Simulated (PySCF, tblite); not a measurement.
# C₃H₂BrNS₂+ (doublet): geometry, infrared bands and EPR parameters

What infrared bands and EPR parameters should C₃H₂BrNS₂+ (doublet) (`[SH+]c1csnc1Br`) show?

The runs use tblite 0.8.0 and PySCF 2.14.0, with density-fitted response routines of our own; the level of theory stands in each step. All values are computed, except where a source is named. Atoms are numbered from 0 throughout.

### Step 1. The molecule as given

9 atoms, charge 1, multiplicity 2; geometry from: force field or distance geometry start.

Bonds of the start (Å): S0–C1 1.77, C1–C2 1.37, C2–S3 1.73, S3–N4 1.65, N4–C5 1.33, C5–Br6 1.90, C5–C1 1.42, S0–H7 1.35, C2–H8 1.08.

### Step 2. Geometry optimisation with GFN2-xTB

Job settings and geometry (Å):

```
{"job": {"kind": "relax", "xc": "GFN2-xTB", "basis": "xTB"}, "charge": 1, "multiplicity": 2}
S      1.713300    -1.240500     0.221900
C      0.175800    -0.380500     0.024100
C     -1.025400    -1.033400    -0.052300
S     -2.267900     0.152600    -0.239500
N     -1.260100     1.460100    -0.185500
C     -0.014800     1.026000    -0.052800
Br     1.416400     2.280300     0.028200
H      2.527900    -0.168400     0.258100
H     -1.251700    -2.090300    -0.027400
```

Run with:

```sh
OMP_NUM_THREADS=1 python probes_run.py task.json out
```

This one command runs all jobs of the session in turn.

The log of the run:

```text
step      E/eV     max force
  0    -555.83560    2.038
  1    -555.94550    0.893
  2    -555.96294    0.373
  3    -555.97265    0.267
  4    -555.97670    0.166
  5    -555.97841    0.138
  6    -555.98048    0.133
  7    -555.98191    0.146
  8    -555.98269    0.083
  9    -555.98298    0.044
 10    -555.98312    0.037
 11    -555.98319    0.022
 12    -555.98322    0.011
 13    -555.98323    0.006
```

Relaxation path:

```csv
step,energy from step 0 (eV),largest force (eV/Å)
0,0.0000,2.0380
1,-0.1099,0.8931
2,-0.1273,0.3733
3,-0.1371,0.2669
4,-0.1411,0.1660
5,-0.1428,0.1382
6,-0.1449,0.1328
7,-0.1463,0.1460
8,-0.1471,0.0828
9,-0.1474,0.0436
10,-0.1475,0.0370
11,-0.1476,0.0222
12,-0.1476,0.0112
13,-0.1476,0.0061
```

Close pairs (by a distance rule), those that changed most:

```csv
bond,before (Å),after (Å),change (Å)
S0–C1,1.773,1.715,-0.058
C5–Br6,1.905,1.863,-0.042
C1–C5,1.421,1.459,+0.037
C2–S3,1.728,1.694,-0.034
N4–C5,1.325,1.296,-0.030
S3–N4,1.652,1.623,-0.028
C1–C2,1.369,1.388,+0.019
C2–H8,1.081,1.073,-0.008
```

The next job starts from the end point, and lists it.

### Step 3. Harmonic vibrations with GFN2-xTB

Job settings and geometry (Å):

```
{"job": {"kind": "ir", "xc": "GFN2-xTB", "basis": "xTB"}, "charge": 1, "multiplicity": 2}
S      1.685138    -1.254024     0.219507
C      0.207325    -0.403227     0.035603
C     -1.037069    -1.011641    -0.058502
S     -2.253352     0.155116    -0.230631
N     -1.223115     1.408773    -0.187919
C      0.011131     1.039873    -0.050100
Br     1.380325     2.301221     0.024861
H      2.481663    -0.164816     0.251929
H     -1.238484    -2.065280    -0.029928
```

The log of the run:

```text
mode    cm-1     km/mol
  1     144.3      0.00
  2     151.5      3.23
  3     212.4      0.31
  4     266.0      1.81
  5     300.8     34.38
  6     357.4      5.83
  7     450.5      0.20
  8     452.5      0.50
  9     618.8      5.66
 10     664.5     23.96
 11     767.5     17.42
 12     822.5     93.58
 13     860.4     28.46
 14     887.9      5.62
 15     952.6      7.66
 16    1056.9      9.99
 17    1198.0     24.52
 18    1338.9     39.01
 19    1438.1     51.14
 20    2286.8     81.53
 21    3157.3     33.05
```

Which atoms move in the most intense modes:

```csv
cm⁻¹,km/mol,atoms
301,34.4,"H7 78 %, N4 11 %"
822,93.6,"N4 39 %, S3 22 %, H7 20 %, C2 11 %"
860,28.5,"H7 63 %, N4 19 %"
1198,24.5,"C1 51 %, C5 19 %, H8 16 %"
1339,39.0,"C1 56 %, C2 39 %"
1438,51.1,"C5 57 %, N4 41 %"
2287,81.5,H7 97 %
3157,33.0,H8 92 %
```

### Step 4. EPR parameters: B3LYP/def2-TZVP-core+pcH-1

The job, as its differences from that of step 3:

```diff
@@ -1,2 +1,2 @@
-{"job": {"kind": "ir", "xc": "GFN2-xTB", "basis": "xTB"}, "charge": 1, "multiplicity": 2}
+{"job": {"kind": "epr", "basis": "pcH-1"}, "charge": 1, "multiplicity": 2}
 S      1.685138    -1.254024     0.219507
```

Method: UKS B3LYP, def2-TZVP-core on Br, pcH-1 on C H N S, non-relativistic, mean-field spin-orbit, GIAO.

The log of the run:

```text
UKS, coarse grid
  cycle   1  E = -3540.44355292  |g| = 1.60e+00
  cycle   2  E = -3540.36209492  |g| = 7.84e-01
  cycle   3  E = -3540.31942549  |g| = 7.04e-01
  cycle   4  E = -3540.51450607  |g| = 1.89e-01
  cycle   5  E = -3540.52595841  |g| = 6.26e-02
  cycle   6  E = -3540.52796801  |g| = 2.12e-02
  cycle   7  E = -3540.52817856  |g| = 6.30e-03
  cycle   8  E = -3540.52819868  |g| = 1.46e-03
  cycle   9  E = -3540.52820325  |g| = 7.73e-04
UKS, final grid
  cycle   1  E = -3540.52821203  |g| = 8.72e-04
  cycle   2  E = -3540.52821116  |g| = 1.71e-03
  cycle   3  E = -3540.52821263  |g| = 2.09e-04
  cycle   4  E = -3540.52821267  |g| = 1.38e-04
  cycle   5  E = -3540.52821271  |g| = 1.19e-04
  cycle   6  E = -3540.52821273  |g| = 4.92e-05
  cycle   7  E = -3540.52821273  |g| = 2.08e-05
E = -3540.52821273 Eh   <S^2> = 0.7551 (exact 0.7500)
g shifts (ppm)      1          2          3
  rmc          -231       -231       -231
  gc             -5         56         53
  oz_so        -467      10189      38980
  total        -702      10017      38805
hyperfine (MHz)  atom isotope    a_iso     a_fc   dipolar eigenvalues
    0   33S      18.60      18.65    -47.94    -45.29     93.23
    1   13C       4.71       4.70    -17.90    -16.58     34.48
    2   13C      -1.50      -1.86     -8.23     -6.47     14.70
    3   33S       9.76      10.45    -23.72    -22.31     46.02
    4   14N      -1.43      -1.40     -2.87      1.14      1.73
    5   13C       6.25       5.56    -10.69     -8.49     19.18
    6  79Br      11.79       2.33    -62.57    -54.53    117.10
    7    1H     -21.87     -21.87     -9.95     -1.00     10.95
    8    1H      -5.87      -5.94     -3.23     -3.01      6.24
```

It took 3.3 min on 1 thread of Arm Neoverse V1, shared host; peak memory 1.2 GiB.

Principal g values 2.00162, 2.01234, 2.04112; g(iso) = 2.01836, against 2.00232 for a free electron.

Hyperfine couplings, nucleus by nucleus at this fixed geometry (no averaging over rotations):

```csv
nuclei,isotope,a(iso) (MHz),"a(iso) (G, at g = 2.0023)",largest dipolar term (MHz)
H7,1H,-21.9,-7.8,11.0
S0,33S,18.6,6.6,93.2
Br6,79Br,11.8,4.2,117.1
S3,33S,9.8,3.5,46.0
C5,13C,6.3,2.2,19.2
H8,1H,-5.9,-2.1,6.2
C1,13C,4.7,1.7,34.5
C2,13C,-1.5,-0.5,14.7
N4,14N,-1.4,-0.5,-2.9
```

Mulliken spin populations:

```csv
atom,value (e)
S0,0.47
C1,0.15
C2,0.06
S3,0.22
N4,-0.04
C5,0.09
Br6,0.06
H7,-0.01
H8,0.00
```

In first order the couplings over 0.8 MHz of 1H, 79Br, 14N give 48 distinct lines over 23.5 G.

Orbitals, density, ELF and potential are computed afterwards from the orbital file.

ELF in a plane through or near 9 of the atoms.

Ten even steps from ' ' (0.00) to '@' (1.00):
```
                                                        
                ....                                    
            --==++++--      ::--==::                    
        ..--**##%%%%**::  ..**%%%%**..                  
        ::++####**%%##--  ::%%@@@@%%::  ..::::..        
        ==**----**::++==..--##==**%%----++####++..      
      ..++##::**++==++##==****::::##**--##@@@@%%==..    
      ::**%%##--::::%%%%----%%####%%..**..**@@@@++..    
      ::**%%%%%%##++****==..==::::==..%%==++%%%%==..    
      ..--==++++--::..==%%@@**::::**##++==++++==..      
            ::----....--====..##++::==##--..            
        ..**@@@@@@##==**##----%%--**::##==..            
        ==@@@@@@@@%%::==%%##==++++##@@@@@@**            
        ::**%%@@%%::%%++==**..  ==%%@@@@@@@@::          
            --==**--**==++**..  ..##@@@@@@@@..          
              ::**%%%%##%%##::    ::%%@@%%==            
              ..++##%%@@%%**::                          
                ::--++++==--                            
                    ....                                
                                                        
```
The map spans 9.8 Å across and 8.7 Å up, centred on the molecule. Atoms in the plane (x, y in Å): S0 (-1.2, -1.8), C1 (-0.1, -0.5), C2 (1.3, -0.6), S3 (2.1, 0.9), N4 (0.7, 1.8), C5 (-0.4, 1.0), Br6 (-2.1, 1.7), H7 (-2.3, -1.0), H8 (1.9, -1.5).

On the surface of density 0.002 e/bohr³ the electrostatic potential runs from 2.51 V near N4 to 6.04 V near H8.

The spin density lies nearest to S0 37 %; S3 18 %; C1 15 %; C2, C5 about 8 % each.

### Step 5. Outcome

```
                                 quantity                value
strongest single infrared mode (GFN2-xTB)  822 cm⁻¹, 94 km/mol
             zero-point energy (GFN2-xTB)        26.3 kcal/mol
                           g(iso) (B3LYP)              2.01836
                                     ⟨S²⟩   0.755 (exact 0.75)
                           largest a(iso)  1H on H7, -21.9 MHz
```

Over 13 steps the energy fell by 0.148 eV; of the close pairs, S0–C1 changed most, 1.773 to 1.715 Å. All 21 modes are real, so the xTB geometry is a minimum. The strongest single mode, at 822 cm⁻¹, moves mainly N4, S3 and H7. GFN2-xTB is a fitted tight-binding method: band positions and strengths are rough. Its intensities can rank the bands wrongly. S0 carries the largest spin population, 0.47 e. The isotropic g lies 16.0 ppt above the free-electron value. The hyperfine terms hold no scalar relativity, which the heavier nuclei need. These values are for one conformer; the search (at its own cheap level) found 1 more, at 0.82 kcal/mol, and measured spectra average over such forms.
